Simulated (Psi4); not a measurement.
**PBE0/def2-SVP (core potential) run of SnGeH6 (SMILES [GeH3][SnH3])**

What is the energy change on altering one bond length of SnGeH6 at PBE0/def2-SVP (core potential)? 

Program for the calculation: Psi4 1.11.

### Step 1. The system as given

The species is SnGeH6 (8 atoms), meant as a singlet with charge 0. SMILES: `[GeH3][SnH3]`. The coordinates come from a PBE0-D4/def2-TZVP relaxation.

Bond lengths: Ge1–Sn2 2.595 Å, Ge1–H3 1.538 Å, Ge1–H4 1.538 Å, Ge1–H5 1.538 Å, Sn2–H6 1.707 Å, Sn2–H7 1.707 Å, Sn2–H8 1.707 Å. Some angles: Ge1–Sn2–H6 110.4°, Ge1–Sn2–H7 110.5°, Ge1–Sn2–H8 110.4°, Sn2–Ge1–H3 110.4°, Sn2–Ge1–H4 110.4°, Sn2–Ge1–H5 110.4°, H6–Sn2–H7 108.5°, H6–Sn2–H8 108.5°, H7–Sn2–H8 108.5°, H3–Ge1–H4 108.5°.

### Step 2. Energy and gradient at PBE0/def2-SVP (core potential)

job.in

```
memory 2200 MB

molecule {
  0 1
  Ge    -0.754100     0.285800    -1.041300
  Sn     0.751500    -0.290300     0.992300
  H     -1.830800     1.307300    -0.639500
  H     -1.453400    -0.978600    -1.567000
  H      0.087500     0.886500    -2.179300
  H     -0.187600    -0.932800     2.265200
  H      1.931000    -1.444200     0.553800
  H      1.547900     1.109100     1.560100
  symmetry c1
  no_reorient
  no_com
}

set {
  basis def2-SVP
  reference rks
  puream true
  e_convergence 1e-09
  d_convergence 1e-08
  scf_type pk
  dft_radial_points 99
  dft_spherical_points 590
}

energy_value, wavefunction = gradient('pbe0', return_wfn=True)
oeprop(wavefunction, 'MAYER_INDICES', 'MULLIKEN_CHARGES', 'QUADRUPOLE')
```

The run is started by

```sh
$ psi4 job.in job.out -n 1
```

job.out:

```text
[...]
    !!!  WARNING: ECP capability is in beta. Please check occupations closely.  !!!
[...]
  Running in c1 symmetry.
[...]
  Nuclear repulsion =  223.743526757569839
[...]
  Multiplicity = 1
[...]
  Nalpha       = 30
  Nbeta        = 30
[...]
    Number of basis functions: 88
[...]
   @RKS iter   1: -2292.79933705929989   -2.95094e+00   2.75895e-02 ADIIS/DIIS
[...]
   @RKS iter  10: -2294.35243030708261   -1.68257e-11   6.38905e-09 DIIS
[...]
    Orbital Energies [Eh]
    ---------------------
    Doubly Occupied:
       1A   -399.057719     2A    -49.900979     3A    -44.395152
       4A    -44.394695     5A    -44.394695     6A     -6.283221
       7A     -5.143417     8A     -4.440385     9A     -4.439374
      10A     -4.439374    11A     -3.476130    12A     -3.475394
      13A     -3.475394    14A     -1.236003    15A     -1.236003
      16A     -1.235315    17A     -1.233400    18A     -1.233400
      19A     -1.041734    20A     -1.041734    21A     -1.039941
      22A     -1.036906    23A     -1.036906    24A     -0.581417
      25A     -0.511249    26A     -0.360933    27A     -0.360926
      28A     -0.330558    29A     -0.330545    30A     -0.290703
[...]
  @RKS Final Energy: -2294.35243030708261
   => Energetics <=
    Nuclear Repulsion Energy =            223.7435267575698390
    One-Electron Energy =               -3720.9359184422792168
    Two-Electron Energy =                1277.7303271078526450
    DFT Exchange-Correlation Energy =     -74.8903657302255965
    Empirical Dispersion Energy =           0.0000000000000000
    VV10 Nonlocal Energy =                  0.0000000000000000
    Total Energy =                      -2294.3524303070826136
[...]
  -Total Gradient:
     Atom            X                  Y                   Z
    ------   -----------------  -----------------  -----------------
       1        0.000262283123    -0.000120960677     0.000384462084
       2        0.000174696289    -0.000056966227     0.000209815908
       3        0.000642196850    -0.000580486059    -0.000130383378
       4        0.000449816618     0.000667180133     0.000365352197
       5       -0.000390494541    -0.000343922047     0.000707362187
       6        0.001056607343     0.000729028623    -0.001424746308
       7       -0.001314860998     0.001285783626     0.000512586709
       8       -0.000881129601    -0.001579015828    -0.000625186664
[...]
 Multipole Moments:
 ------------------------------------------------------------------------------------
     Multipole            Electronic (a.u.)      Nuclear  (a.u.)        Total (a.u.)
 ------------------------------------------------------------------------------------
 L = 1.  Multiply by 2.5417464519 to convert [e a0] to [Debye]
 Dipole X            :         14.1598646          -14.1797490           -0.0198843
 Dipole Y            :         -5.1065371            5.1141658            0.0076287
 Dipole Z            :         21.7001533          -21.7275041           -0.0273508
 Magnitude           :                                                    0.0346648
 L = 2.  Multiply by 1.3450342976 to convert [e a0^2] to [Debye ang]
 Quadrupole XX       :       -186.3870250          150.8906771          -35.4963479
 Quadrupole XY       :         48.2596347          -48.1620469            0.0975877
[...]
  Mulliken Charges: (a.u.)
   Center  Symbol    Alpha    Beta     Spin     Total
       1    GE    15.94946 15.94946  0.00000  0.10109
       2    SN    10.86942 10.86942  0.00000  0.26115
       3     H     0.52271  0.52271  0.00000 -0.04542
       4     H     0.52271  0.52271  0.00000 -0.04542
       5     H     0.52272  0.52272  0.00000 -0.04544
       6     H     0.53767  0.53767  0.00000 -0.07534
       7     H     0.53765  0.53765  0.00000 -0.07530
       8     H     0.53766  0.53766  0.00000 -0.07531
   Total alpha = 30.00000, Total beta = 30.00000, Total charge =  0.00000
[...]
```

It took 12 s on 1 thread of AMD EPYC 9R45 (Zen 5), shared host; peak memory 1.2 GiB.

### Step 3. The distorted shape: the energy at PBE0/def2-SVP (core potential)

input.json

```json
{
 "schema_name": "qcschema_input",
 "schema_version": 1,
 "molecule": {
  "schema_name": "qcschema_molecule",
  "schema_version": 2,
  "symbols": ["Ge", "Sn", "H", "H", "H", "H", "H", "H"],
  "geometry": [-1.90219832, 0.19950973, -1.32256829, 0.94297334, -0.8891615, 2.52037876, -3.93686644, 2.12986496, -0.56327634, -3.2236838, -2.18985999, -2.31599732, 0.16535104, 1.67524221, -4.11828014, -0.83166847, -2.10331053, 4.92581114, 3.1719053, -3.06971647, 1.69173385, 2.44795122, 1.75532124, 3.59336525],
  "molecular_charge": 0,
  "molecular_multiplicity": 1,
  "fix_symmetry": "c1"
 },
 "driver": "energy",
 "model": {
  "method": "pbe0",
  "basis": "def2-SVP"
 },
 "keywords": {
  "puream": true,
  "e_convergence": 1e-09,
  "d_convergence": 1e-08,
  "scf_type": "pk",
  "dft_radial_points": 99,
  "dft_spherical_points": 590,
  "scf_properties": ["DIPOLE", "WIBERG_LOWDIN_INDICES", "LOWDIN_CHARGES"]
 }
}
```

The run is started by

```sh
$ psi4 --qcschema input.json -n 1 --memory 2200MB
```

stdout:

```text
[...]
    !!!  WARNING: ECP capability is in beta. Please check occupations closely.  !!!
[...]
  Running in c1 symmetry.
[...]
  Nuclear repulsion =  220.817860788329654
[...]
  Multiplicity = 1
[...]
  Nalpha       = 30
  Nbeta        = 30
[...]
    Number of basis functions: 88
[...]
   @RKS iter   1: -2292.65168106950478   -3.01682e+00   2.77634e-02 DIIS/ADIIS
[...]
   @RKS iter  11: -2294.31642236664538   -2.04636e-11   8.86433e-09 DIIS
[...]
    Orbital Energies [Eh]
    ---------------------
    Doubly Occupied:
       1A   -399.071785     2A    -49.913768     3A    -44.408336
       4A    -44.407590     5A    -44.407269     6A     -6.295952
       7A     -5.148206     8A     -4.453636     9A     -4.452004
      10A     -4.451338    11A     -3.481147    12A     -3.480105
      13A     -3.480046    14A     -1.248043    15A     -1.247684
      16A     -1.247220    17A     -1.245946    18A     -1.245208
      19A     -1.046457    20A     -1.046453    21A     -1.044942
      22A     -1.041697    23A     -1.041630    24A     -0.575998
      25A     -0.510310    26A     -0.366631    27A     -0.344221
      28A     -0.334217    29A     -0.316450    30A     -0.290141
[...]
  @RKS Final Energy: -2294.31642236664538
   => Energetics <=
    Nuclear Repulsion Energy =            220.8178607883296536
    One-Electron Energy =               -3714.6707497924257950
    Two-Electron Energy =                1274.3685908559884865
    DFT Exchange-Correlation Energy =     -74.8321242185376718
    Empirical Dispersion Energy =           0.0000000000000000
    VV10 Nonlocal Energy =                  0.0000000000000000
    Total Energy =                      -2294.3164223666453836
[...]
 Multipole Moments:
 ------------------------------------------------------------------------------------
     Multipole            Electronic (a.u.)      Nuclear  (a.u.)        Total (a.u.)
 ------------------------------------------------------------------------------------
 L = 1.  Multiply by 2.5417464519 to convert [e a0] to [Debye]
 Dipole X            :         33.2640943          -33.3944167           -0.1303224
 Dipole Y            :        -13.2613275           13.1428301           -0.1184974
 Dipole Z            :         46.2412275          -46.0024129            0.2388145
 Magnitude           :                                                    0.2967456
[...]
```

The result, in JSON:

```text
{
 "driver": "energy",
 "model": {
  "method": "pbe0",
  "basis": "def2-SVP"
 },
 "success": true,
 "return_result": -2294.3164223666454,
 "properties": {
  "calcinfo_nbasis": 88,
  "calcinfo_nmo": 88,
  "calcinfo_nalpha": 30,
  "calcinfo_nbeta": 30,
  "calcinfo_natom": 8,
  "nuclear_repulsion_energy": 220.81786078832965,
  "return_energy": -2294.3164223666454,
  "scf_one_electron_energy": -3714.670749792426,
  "scf_two_electron_energy": 1274.3685908559885,
  "scf_xc_energy": -74.83212421853767,
  "scf_dipole_moment": [-0.1303224476028788, -0.11849735452557653, 0.23881452707038164],
  "scf_total_energy": -2294.3164223666454,
  "scf_iterations": 11
 }
}
```

Wall time 8.4 s (1 thread of AMD EPYC 9R45 (Zen 5), shared host); peak memory 1.2 GiB.

### Step 4. Outcome

Level: PBE0/def2-SVP (core potential).

| quantity | value |
| --- | --- |
| first shape: total energy | -2294.35243 Eh |
| first shape: dipole moment | 0.09 D |
| first shape: HOMO energy | -7.91 eV |
| first shape: LUMO energy | 0.15 eV |
| first shape: HOMO–LUMO gap | 8.06 eV |
| first shape: largest force on an atom | 0.099 eV/Å |
| distorted shape: total energy | -2294.31642 Eh |
| distorted shape: dipole moment | 0.75 D |
| distorted shape: HOMO energy | -7.90 eV |
| distorted shape: LUMO energy | -0.95 eV |
| distorted shape: HOMO–LUMO gap | 6.95 eV |
| energy change with the Ge1–H5 bond stretched from 1.538 to 1.999 Å | 0.980 eV |

What this shows: With the Ge1–H5 bond stretched from 1.538 to 1.999 Å the energy rises by 0.98 eV (94.5 kJ/mol). The first shape isn't relaxed at this level, so the change isn't measured from a minimum. Mulliken charges (first shape) run from -0.08 on H6 to +0.26 on Sn2; they depend strongly on the basis.
